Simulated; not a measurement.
**SiF2 on Si (111)**

The task, for Si: find where and how strongly SiF2 adsorbs.

Program: an electronic-structure code. Level of theory: DFT PBE+D3(BJ), scalar-relativistic, plane waves, PAW. These are calculated values, not measurements.

6 further runs of the same task are left out: 1 for a known fault of the program, 5 set aside as unsound or not needed.

### Step 1. The structure to begin with

It takes space group P3m1 (No. 156, trigonal). The conventional cell has a = 3.834 Å, b = 3.834 Å, c = 24.043 Å, α = 90.00°, β = 90.00°, γ = 120.00°. Si (site symmetry 3m) has 3 Si at 2.35 Å as nearest neighbours. Around Si (site symmetry 3m) lie 4 Si at 2.35 Å. Around Si (site symmetry 3m) lie 4 Si at 2.34 to 2.35 Å. Si (site symmetry 3m) has 4 Si at 2.34 to 2.40 Å as nearest neighbours. Around Si (site symmetry 3m) lie 4 Si at 2.32 to 2.40 Å. Around Si (site symmetry 3m) lie 3 Si at 2.32 Å.

Coordinates:

```cif
data_structure
_symmetry_space_group_name_H-M 'P 1'
_symmetry_Int_Tables_number 1
_cell_length_a 7.6672
_cell_length_b 7.6672
_cell_length_c 24.0428
_cell_angle_alpha 90.000
_cell_angle_beta 90.000
_cell_angle_gamma 120.000
_cell_volume 1224.02
loop_
_atom_site_label
_atom_site_type_symbol
_atom_site_fract_x
_atom_site_fract_y
_atom_site_fract_z
_atom_site_occupancy
Si1 Si 0.66667 0.33333 0.35354 1
Si2 Si 0.66667 0.83333 0.35354 1
Si3 Si 0.16667 0.33333 0.35354 1
Si4 Si 0.16667 0.83333 0.35354 1
Si5 Si 0.50000 0.50000 0.38608 1
Si6 Si 0.50000 0.00000 0.38608 1
Si7 Si 0.00000 0.50000 0.38608 1
Si8 Si 0.00000 0.00000 0.38608 1
Si9 Si 0.00000 0.50000 0.48373 1
Si10 Si 0.00000 0.00000 0.48373 1
Si11 Si 0.50000 0.50000 0.48373 1
Si12 Si 0.50000 0.00000 0.48373 1
Si13 Si 0.83333 0.66667 0.51532 1
Si14 Si 0.83333 0.16667 0.51532 1
Si15 Si 0.33333 0.66667 0.51532 1
Si16 Si 0.33333 0.16667 0.51532 1
Si17 Si 0.33333 0.66667 0.61529 1
Si18 Si 0.33333 0.16667 0.61529 1
Si19 Si 0.83333 0.66667 0.61529 1
Si20 Si 0.83333 0.16667 0.61529 1
Si21 Si 0.16667 0.83333 0.64365 1
Si22 Si 0.16667 0.33333 0.64365 1
Si23 Si 0.66667 0.83333 0.64365 1
Si24 Si 0.66667 0.33333 0.64365 1
```

Planes are indexed in the bulk's conventional cell (Fd-3m (No. 227)), a = 5.422 Å, b = 5.422 Å, c = 5.422 Å, α = 90.00°, β = 90.00°, γ = 90.00°.

It is a (111) slab, 7.0 Å thick as cut, with 17 Å of vacuum, in a 2×2 surface cell; its outer planes are Si (top) and Si (bottom). An earlier relaxation, lower half held, gave -15256.3080 eV, work function 4.79 eV (top face), 4.91 eV (bottom face), dipole along +c 0.034 e·Å per cell.

### Step 2. SiF2 put at a top (Si) site

Contents of input.yaml:

```yaml
crystal:
  lattice:
    - [7.6671877214, 0.0, 0.0]
    - [-3.8335938607, 6.6399793423, 0.0]
    - [0.0, 0.0, 27.0339766051]
  atoms:
    - { symbol: Si, position: [0.6666666667, 0.3333333333, 0.314419152] }
    - { symbol: Si, position: [0.6666666667, 0.8333333333, 0.314419152] }
    - { symbol: Si, position: [0.1666666667, 0.3333333333, 0.314419152] }
    - { symbol: Si, position: [0.1666666667, 0.8333333333, 0.314419152] }
    - { symbol: Si, position: [0.5, 0.5, 0.3433652846] }
    - { symbol: Si, position: [0.5, 0.0, 0.3433652846] }
    - { symbol: Si, position: [0.0, 0.5, 0.3433652846] }
    - { symbol: Si, position: [0.0, 0.0, 0.3433652846] }
    - { symbol: Si, position: [0.0, 0.5, 0.4302036822] }
    - { symbol: Si, position: [0.0, 0.0, 0.4302036822] }
    - { symbol: Si, position: [0.5, 0.5, 0.4302036822] }
    - { symbol: Si, position: [0.5, 0.0, 0.4302036822] }
    - { symbol: Si, position: [0.8333333333, 0.6666666667, 0.45830304] }
    - { symbol: Si, position: [0.8333333333, 0.1666666667, 0.45830304] }
    - { symbol: Si, position: [0.3333333333, 0.6666666667, 0.45830304] }
    - { symbol: Si, position: [0.3333333333, 0.1666666667, 0.45830304] }
    - { symbol: Si, position: [0.3333333333, 0.6666666667, 0.547208762] }
    - { symbol: Si, position: [0.3333333333, 0.1666666667, 0.547208762] }
    - { symbol: Si, position: [0.8333333333, 0.6666666667, 0.547208762] }
    - { symbol: Si, position: [0.8333333333, 0.1666666667, 0.547208762] }
    - { symbol: Si, position: [0.1666666667, 0.8333333333, 0.5724292439] }
    - { symbol: Si, position: [0.1666666667, 0.3333333333, 0.5724292439] }
    - { symbol: Si, position: [0.6666666667, 0.8333333333, 0.5724292439] }
    - { symbol: Si, position: [0.6666666667, 0.3333333333, 0.5724292439] }
    - { symbol: Si, position: [0.6666666667, 0.3333333333, 0.6545481283] }
    - { symbol: F, position: [0.7868865703, 0.2648313223, 0.6912136545] }
    - { symbol: F, position: [0.5464467631, 0.4018353443, 0.6912136545] }
basis:
  ecutwfc: 420
kpoints:
  mp_grid: { grid: [6, 6, 1] }
hamiltonian:
  xc: pbe
  dispersion: d3bj
scf:
  occupations: { method: gaussian, width: 0.05 }
output:
  forces: true
  eigenvalues: true
relax:
  adjacent_minimum: "off"
  f_tol: 0.03
  max_steps: 70
  constraints: [{ sites: [0, 1, 2, 3, 4, 5, 6, 7, 8, 9, 10, 11] }]
efield:
  axis: 3
  dipole_correction: true
  ramp_width: 0.04
```

Command:

```
> dft run input.yaml --threads 4 --pin off --max-ram 10240MiB --backend cpu --events-out ev --progress --plain --runs-dir out
```

Further runs follow: SiF2 put at a hollow (nearest Si) site.

**Question.** What will these runs give? Wanted: SiF2: lowest end.

**Answer**, as computed:

```
        quantity                                                                      value
SiF2: lowest end  E_ads -2.54 eV, from the hollow (nearest Si) start, 2 bonded, 1.54 Å high
```

What this shows: SiF2 binds with 2.54 eV at best, a strong chemical bond; the ends span 0.00 eV. On the way to the lowest end the anchoring atom slid 0.9 Å from where it was put. It raises the work function by 0.57 eV, as a dipole layer with its negative end outwards does. The log warns that the dispersion term switches its coefficients with the atoms' coordination near these geometries, so kinks or extra dips may come from it and not from the bonding. Spin polarisation is off in the runs that give these values; a magnetic solution could lie lower.

Timing: 4 of the runs behind this (inputs of 2 to 27 atoms) took 1.9 s to 28 min of wall time each, on 4 threads of various Arm Neoverse and Intel Xeon processors. The hosts were shared with other jobs. The program was a development build.
